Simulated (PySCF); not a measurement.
# C₂H₅ClGeSi: core binding energies at several levels of theory, part 3 of 4

PySCF 2.14.0. Atoms count from 0. Earlier steps stand in the parts before.

**7. X-ray photoelectron lines: HF, X2C**

Job settings and geometry (Å):

```
{"job": {"kind": "xps", "xc": "HF"}, "charge": 0, "multiplicity": 1}
Cl     6.002609     2.787734     0.209135
Si     5.317400     0.939060     0.824325
C      3.492606     0.961627     0.871161
C      2.269372     0.989687     0.900194
Ge     0.365328     1.059989     0.941180
H      5.785528    -0.085230    -0.145756
H      5.853514     0.665796     2.183534
H     -0.173770    -0.375262     0.874635
H     -0.112670     1.872142    -0.269797
H     -0.066686     1.736300     2.248976
```

With the program's defaults for keys left out, this is: delta-SCF UKS HF, pcX-2 on the ionised atom, pcseg-1 elsewhere, spin-free X2C.

Output:

```text
ground state, core basis on atom 0 (Cl), 158 functions
  cycle   1  E = -2921.29460593  |g| = 4.01e-01
  cycle   2  E = -2921.35772079  |g| = 1.44e-01
  cycle   3  E = -2921.36392485  |g| = 4.55e-02
  cycle   4  E = -2921.36473401  |g| = 1.05e-02
  cycle   5  E = -2921.36476828  |g| = 5.69e-03
  cycle   6  E = -2921.36477758  |g| = 1.10e-03
  cycle   7  E = -2921.36477838  |g| = 3.20e-04
  E(ground) = -2921.36477838 Eh
hole in Cl 1s of atom 0
  cycle   1  E = -2816.16015722  |g| = 5.42e+00
  cycle   2  E = -2817.26694327  |g| = 1.14e+00
  cycle   3  E = -2817.37891392  |g| = 1.01e-01
  cycle   4  E = -2817.38077210  |g| = 1.88e-02
  cycle   5  E = -2817.38090778  |g| = 8.52e-03
  cycle   6  E = -2817.38095590  |g| = 2.73e-03
  cycle   7  E = -2817.38096499  |g| = 9.51e-04
  cycle   8  E = -2817.38096736  |g| = 4.73e-04
  E(ion) = -2817.38096736 Eh   <S^2> = 0.7526   hole on atom = 1.000   binding energy = 2829.544 eV
hole in Cl 2p of atom 0
  cycle   1  E = -2913.34097237  |g| = 1.63e+00
  cycle   2  E = -2913.74849134  |g| = 5.53e-01
  cycle   3  E = -2913.79321292  |g| = 3.09e-02
  cycle   4  E = -2913.79375861  |g| = 1.82e-02
  cycle   5  E = -2913.79393734  |g| = 7.11e-03
  cycle   6  E = -2913.79399642  |g| = 2.69e-03
  cycle   7  E = -2913.79400903  |g| = 1.05e-03
  cycle   8  E = -2913.79401158  |g| = 5.71e-04
  cycle   9  E = -2913.79401281  |g| = 3.66e-04
  E(ion) = -2913.79401281 Eh   <S^2> = 0.7583   hole on atom = 1.001   binding energy = 206.011 eV
  2p3/2 = 205.457 eV   2p1/2 = 207.063 eV
ground state, core basis on atom 1 (Si), 158 functions
  cycle   1  E = -2921.25115369  |g| = 7.36e-02
  cycle   2  E = -2921.25138367  |g| = 9.22e-03
  cycle   3  E = -2921.25139838  |g| = 5.16e-03
  cycle   4  E = -2921.25140498  |g| = 1.53e-03
  cycle   5  E = -2921.25140585  |g| = 4.78e-04
  E(ground) = -2921.25140585 Eh
hole in Si 1s of atom 1
  cycle   1  E = -2852.24614450  |g| = 4.32e+00
  cycle   2  E = -2853.14796288  |g| = 1.04e+00
  cycle   3  E = -2853.27674158  |g| = 2.00e-01
  cycle   4  E = -2853.29223853  |g| = 9.66e-02
  cycle   5  E = -2853.29706390  |g| = 1.34e-02
  cycle   6  E = -2853.29718725  |g| = 4.50e-03
  cycle   7  E = -2853.29722036  |g| = 1.93e-03
  cycle   8  E = -2853.29723076  |g| = 1.09e-03
  cycle   9  E = -2853.29723502  |g| = 7.75e-04
  cycle  10  E = -2853.29723771  |g| = 6.53e-04
  cycle  11  E = -2853.29723992  |g| = 6.24e-04
  cycle  12  E = -2853.29724330  |g| = 5.98e-04
  cycle  13  E = -2853.29725545  |g| = 5.02e-04
  cycle  14  E = -2853.29727103  |g| = 3.34e-04
  E(ion) = -2853.29727103 Eh   <S^2> = 0.7596   hole on atom = 1.000   binding energy = 1849.126 eV
hole in Si 2p of atom 1
  cycle   1  E = -2916.96167682  |g| = 1.21e+00
  cycle   2  E = -2917.21782303  |g| = 4.66e-01
  cycle   3  E = -2917.27723167  |g| = 1.17e-01
  cycle   4  E = -2917.28387529  |g| = 3.81e-02
  cycle   5  E = -2917.28472353  |g| = 9.79e-03
  cycle   6  E = -2917.28483423  |g| = 4.83e-03
  cycle   7  E = -2917.28489253  |g| = 2.27e-03
  cycle   8  E = -2917.28490909  |g| = 1.07e-03
  cycle   9  E = -2917.28491306  |g| = 6.38e-04
  cycle  10  E = -2917.28491458  |g| = 5.51e-04
  cycle  11  E = -2917.28491581  |g| = 5.36e-04
  cycle  12  E = -2917.28491847  |g| = 5.12e-04
  cycle  13  E = -2917.28492691  |g| = 4.38e-04
  E(ion) = -2917.28492691 Eh   <S^2> = 0.7621   hole on atom = 1.002   binding energy = 107.933 eV
  2p3/2 = 107.717 eV   2p1/2 = 108.312 eV
ground state, core basis on atom 2 (C), 147 functions
  cycle   1  E = -2921.18495257  |g| = 3.10e-02
  cycle   2  E = -2921.18509452  |g| = 6.78e-03
  cycle   3  E = -2921.18510294  |g| = 5.12e-03
  cycle   4  E = -2921.18510963  |g| = 7.05e-04
  cycle   5  E = -2921.18510988  |g| = 2.40e-04
  E(ground) = -2921.18510988 Eh
hole in C 1s of atom 2
  cycle   1  E = -2909.94653967  |g| = 1.50e+00
  cycle   2  E = -2910.16447779  |g| = 1.00e+00
  cycle   3  E = -2910.50425333  |g| = 2.26e-01
  cycle   4  E = -2910.52625233  |g| = 5.92e-02
  cycle   5  E = -2910.52882033  |g| = 2.60e-02
  cycle   6  E = -2910.53092002  |g| = 2.33e-02
  cycle   7  E = -2910.53436934  |g| = 2.05e-02
  cycle   8  E = -2910.53972325  |g| = 1.48e-02
  cycle   9  E = -2910.53975212  |g| = 4.68e-03
  cycle  10  E = -2910.53985400  |g| = 1.54e-03
  cycle  11  E = -2910.53985816  |g| = 9.03e-04
  cycle  12  E = -2910.53986132  |g| = 3.18e-04
  E(ion) = -2910.53986132 Eh   <S^2> = 1.1961   hole on atom = 1.000   binding energy = 289.672 eV
ground state, core basis on atom 3 (C), 147 functions
  cycle   1  E = -2921.18655625  |g| = 3.04e-02
  cycle   2  E = -2921.18665984  |g| = 1.33e-02
  cycle   3  E = -2921.18669432  |g| = 6.63e-03
  cycle   4  E = -2921.18670516  |g| = 3.04e-04
  E(ground) = -2921.18670516 Eh
hole in C 1s of atom 3
  cycle   1  E = -2909.93297727  |g| = 1.49e+00
  cycle   2  E = -2910.11662503  |g| = 1.05e+00
  cycle   3  E = -2910.49298299  |g| = 2.37e-01
  cycle   4  E = -2910.51744631  |g| = 6.08e-02
  cycle   5  E = -2910.52026558  |g| = 2.80e-02
  cycle   6  E = -2910.52267451  |g| = 2.60e-02
  cycle   7  E = -2910.52604122  |g| = 2.45e-02
  cycle   8  E = -2910.53439286  |g| = 1.69e-02
  cycle   9  E = -2910.53491370  |g| = 2.91e-03
  cycle  10  E = -2910.53494071  |g| = 1.36e-03
  cycle  11  E = -2910.53493534  |g| = 1.48e-03
  cycle  12  E = -2910.53494419  |g| = 6.50e-04
  cycle  13  E = -2910.53494613  |g| = 7.52e-05
  E(ion) = -2910.53494613 Eh   <S^2> = 1.2981   hole on atom = 1.000   binding energy = 289.849 eV
```

Run time: 34 s. Hardware: 1 thread of Arm Neoverse V2, shared host; peak memory 0.57 GiB.

The holes in one table. −ε is the ground-state orbital energy:

```csv
hole,stands for,environment,ΔSCF (eV; 2p as the shell's mean),−ε (eV),⟨S²⟩
Cl1s on Cl0,Cl0,chlorine bonded to Si,2829.54,2862.8,0.753
Cl2p on Cl0,Cl0,chlorine bonded to Si,205.99,218.3,0.758
Si1s on Si1,Si1,"silicon bonded to C, Cl, 2 H",1849.13,1877.7,0.760
Si2p on Si1,Si1,"silicon bonded to C, Cl, 2 H",107.92,116.7,0.762
C1s on C2,C2,alkyne carbon,289.67 (doubtful),305.8,1.196
C1s on C3,C3,alkyne carbon,289.85 (doubtful),306.2,1.298
```

Doubtful: the ion did not converge, its hole moved, or its ⟨S²⟩ is well above 0.75.

With the spin-orbit splitting: Cl0 2p3/2 205.46, 2p1/2 207.06 eV; Si1 2p3/2 107.72, 2p1/2 108.31 eV. The table gives each 2p level as the mean over the whole 2p shell (two parts 2p3/2, one part 2p1/2), which differs a little from the single hole in the log.

**8. X-ray photoelectron lines: SCAN, X2C**

The job, as its differences from that of step 7:

```diff
@@ -1,2 +1,2 @@
-{"job": {"kind": "xps", "xc": "HF"}, "charge": 0, "multiplicity": 1}
+{"job": {"kind": "xps", "basis": "pcX-1"}, "charge": 0, "multiplicity": 1}
 Cl     6.002609     2.787734     0.209135
```

Method: delta-SCF UKS SCAN, pcX-1 on the ionised atom, pcseg-1 elsewhere, spin-free X2C.

Output:

```text
ground state, core basis on atom 0 (Cl), 138 functions
  cycle   1  E = -2924.77553341  |g| = 4.48e-01
  cycle   2  E = -2924.72743477  |g| = 5.95e-01
  cycle   3  E = -2924.82957733  |g| = 4.51e-02
  cycle   4  E = -2924.83000517  |g| = 3.57e-02
  cycle   5  E = -2924.83025940  |g| = 1.94e-02
  cycle   6  E = -2924.83035607  |g| = 6.03e-03
  cycle   7  E = -2924.83036395  |g| = 1.17e-03
  cycle   8  E = -2924.83036510  |g| = 2.47e-04
  E(ground) = -2924.98298062 Eh
hole in Cl 1s of atom 0
  cycle   1  E = -2819.62962338  |g| = 5.47e+00
  cycle   2  E = -2820.09976946  |g| = 2.12e+00
  cycle   3  E = -2820.44319799  |g| = 9.03e-01
  cycle   4  E = -2820.56349602  |g| = 7.03e-01
  cycle   5  E = -2820.84407391  |g| = 2.36e-01
  cycle   6  E = -2820.87314640  |g| = 5.80e-02
  cycle   7  E = -2820.87501850  |g| = 2.67e-02
  cycle   8  E = -2820.87548339  |g| = 3.77e-03
  cycle   9  E = -2820.87549272  |g| = 1.28e-03
  cycle  10  E = -2820.87549600  |g| = 3.00e-04
  E(ion) = -2821.03670955 Eh   <S^2> = 0.7521   hole on atom = 1.000   binding energy = 2828.522 eV
hole in Cl 2p of atom 0
  cycle   1  E = -2916.76395145  |g| = 1.70e+00
  cycle   2  E = -2916.77046461  |g| = 1.21e+00
  cycle   3  E = -2917.08360031  |g| = 4.86e-01
  cycle   4  E = -2917.15953510  |g| = 3.46e-01
  cycle   5  E = -2917.22193922  |g| = 9.22e-02
  cycle   6  E = -2917.22677301  |g| = 2.65e-02
  cycle   7  E = -2917.22724116  |g| = 3.64e-03
  cycle   8  E = -2917.22724751  |g| = 1.41e-03
  cycle   9  E = -2917.22724768  |g| = 3.75e-04
  E(ion) = -2917.38981902 Eh   <S^2> = 0.7517   hole on atom = 1.001   binding energy = 206.620 eV
  2p3/2 = 206.022 eV   2p1/2 = 207.664 eV
ground state, core basis on atom 1 (Si), 138 functions
  cycle   1  E = -2924.74595450  |g| = 1.81e-01
  cycle   2  E = -2924.74599138  |g| = 3.33e-02
  cycle   3  E = -2924.74555689  |g| = 4.55e-02
  cycle   4  E = -2924.74593157  |g| = 2.49e-02
  cycle   5  E = -2924.74609773  |g| = 1.83e-03
  cycle   6  E = -2924.74609420  |g| = 2.25e-04
  E(ground) = -2924.87279245 Eh
hole in Si 1s of atom 1
  cycle   1  E = -2855.76371370  |g| = 4.35e+00
  cycle   2  E = -2854.83099422  |g| = 2.45e+00
  cycle   3  E = -2855.12023757  |g| = 1.55e+00
  cycle   4  E = -2856.44519639  |g| = 8.23e-01
  cycle   5  E = -2856.76337942  |g| = 3.28e-01
  cycle   6  E = -2856.81729701  |g| = 8.67e-02
  cycle   7  E = -2856.82226217  |g| = 2.45e-02
  cycle   8  E = -2856.82267556  |g| = 7.81e-03
  cycle   9  E = -2856.82271022  |g| = 3.36e-03
  cycle  10  E = -2856.82272014  |g| = 1.38e-03
  cycle  11  E = -2856.82272159  |g| = 3.31e-04
  E(ion) = -2856.95659967 Eh   <S^2> = 0.7524   hole on atom = 1.000   binding energy = 1848.094 eV
hole in Si 2p of atom 1
  cycle   1  E = -2920.42159512  |g| = 1.23e+00
  cycle   2  E = -2919.72934168  |g| = 1.42e+00
  cycle   3  E = -2920.38028605  |g| = 7.73e-01
  cycle   4  E = -2920.69150354  |g| = 3.28e-01
  cycle   5  E = -2920.74219010  |g| = 1.02e-01
  cycle   6  E = -2920.74760567  |g| = 3.31e-02
  cycle   7  E = -2920.74845145  |g| = 6.35e-03
  cycle   8  E = -2920.74847191  |g| = 2.75e-03
  cycle   9  E = -2920.74847311  |g| = 1.08e-03
  cycle  10  E = -2920.74847681  |g| = 2.58e-04
  E(ion) = -2920.88526194 Eh   <S^2> = 0.7517   hole on atom = 1.003   binding energy = 108.506 eV
  2p3/2 = 108.240 eV   2p1/2 = 108.865 eV
ground state, core basis on atom 2 (C), 126 functions
  cycle   1  E = -2924.64951080  |g| = 4.80e-02
  cycle   2  E = -2924.64893905  |g| = 6.65e-02
  cycle   3  E = -2924.64982789  |g| = 3.14e-02
  cycle   4  E = -2924.65009957  |g| = 6.49e-03
  cycle   5  E = -2924.65011129  |g| = 1.47e-03
  cycle   6  E = -2924.65011121  |g| = 3.82e-04
  E(ground) = -2924.81937854 Eh
hole in C 1s of atom 2
  cycle   1  E = -2913.40094591  |g| = 1.51e+00
  cycle   2  E = -2911.24677294  |g| = 2.35e+00
  cycle   3  E = -2913.84325491  |g| = 4.49e-01
  cycle   4  E = -2913.94003293  |g| = 2.53e-01
  cycle   5  E = -2913.97087052  |g| = 1.92e-01
  cycle   6  E = -2913.98860481  |g| = 3.18e-02
  cycle   7  E = -2913.98926005  |g| = 1.85e-02
  cycle   8  E = -2913.98963788  |g| = 7.53e-03
  cycle   9  E = -2913.98982998  |g| = 4.74e-03
  cycle  10  E = -2913.98989787  |g| = 1.75e-03
  cycle  11  E = -2913.98990145  |g| = 7.03e-04
  cycle  12  E = -2913.98990065  |g| = 1.96e-04
  E(ion) = -2914.15787385 Eh   <S^2> = 0.8430   hole on atom = 1.000   binding energy = 290.114 eV
ground state, core basis on atom 3 (C), 126 functions
  cycle   1  E = -2924.64917633  |g| = 6.70e-02
  cycle   2  E = -2924.63958810  |g| = 2.00e-01
  cycle   3  E = -2924.65020023  |g| = 1.01e-02
  cycle   4  E = -2924.65023249  |g| = 3.30e-03
  cycle   5  E = -2924.65023008  |g| = 8.77e-04
  cycle   6  E = -2924.65023462  |g| = 2.34e-04
  E(ground) = -2924.81935164 Eh
hole in C 1s of atom 3
  cycle   1  E = -2913.38698779  |g| = 1.51e+00
  cycle   2  E = -2908.17510801  |g| = 2.86e+00
  cycle   3  E = -2913.46125474  |g| = 8.49e-01
  cycle   4  E = -2913.62958697  |g| = 8.42e-01
  cycle   5  E = -2913.92095243  |g| = 3.35e-01
  cycle   6  E = -2913.97771288  |g| = 5.79e-02
  cycle   7  E = -2913.97990947  |g| = 2.51e-02
  cycle   8  E = -2913.98062058  |g| = 1.05e-02
  cycle   9  E = -2913.98082272  |g| = 6.75e-03
  cycle  10  E = -2913.98098815  |g| = 3.00e-03
  cycle  11  E = -2913.98101957  |g| = 1.52e-03
  cycle  12  E = -2913.98102303  |g| = 7.06e-04
  cycle  13  E = -2913.98102344  |g| = 1.48e-04
  E(ion) = -2914.14872849 Eh   <S^2> = 0.8585   hole on atom = 1.000   binding energy = 290.362 eV
```

Wall time 20 s (1 thread of Arm Neoverse V2, shared host); peak memory 0.4 GiB.

Binding energies by hole, beside the orbital energy of the ground state; the difference holds orbital relaxation and, for a density functional, its self-interaction error:

```csv
hole,stands for,environment,ΔSCF (eV; 2p as the shell's mean),−ε (eV),⟨S²⟩
Cl1s on Cl0,Cl0,chlorine bonded to Si,2828.52,2763.7,0.752
Cl2p on Cl0,Cl0,chlorine bonded to Si,206.57,193.5,0.752
Si1s on Si1,Si1,"silicon bonded to C, Cl, 2 H",1848.09,1794.9,0.752
Si2p on Si1,Si1,"silicon bonded to C, Cl, 2 H",108.45,97.7,0.752
C1s on C2,C2,alkyne carbon,290.11,273.7,0.843
C1s on C3,C3,alkyne carbon,290.36 (doubtful),274.1,0.858
```

Doubtful: the ion did not converge, its hole moved, or its ⟨S²⟩ is well above 0.75.

With the spin-orbit splitting: Cl0 2p3/2 206.02, 2p1/2 207.66 eV; Si1 2p3/2 108.24, 2p1/2 108.86 eV. The table gives each 2p level as the mean over the whole 2p shell (two parts 2p3/2, one part 2p1/2), which differs a little from the single hole in the log.

[end of part 3 of 4]
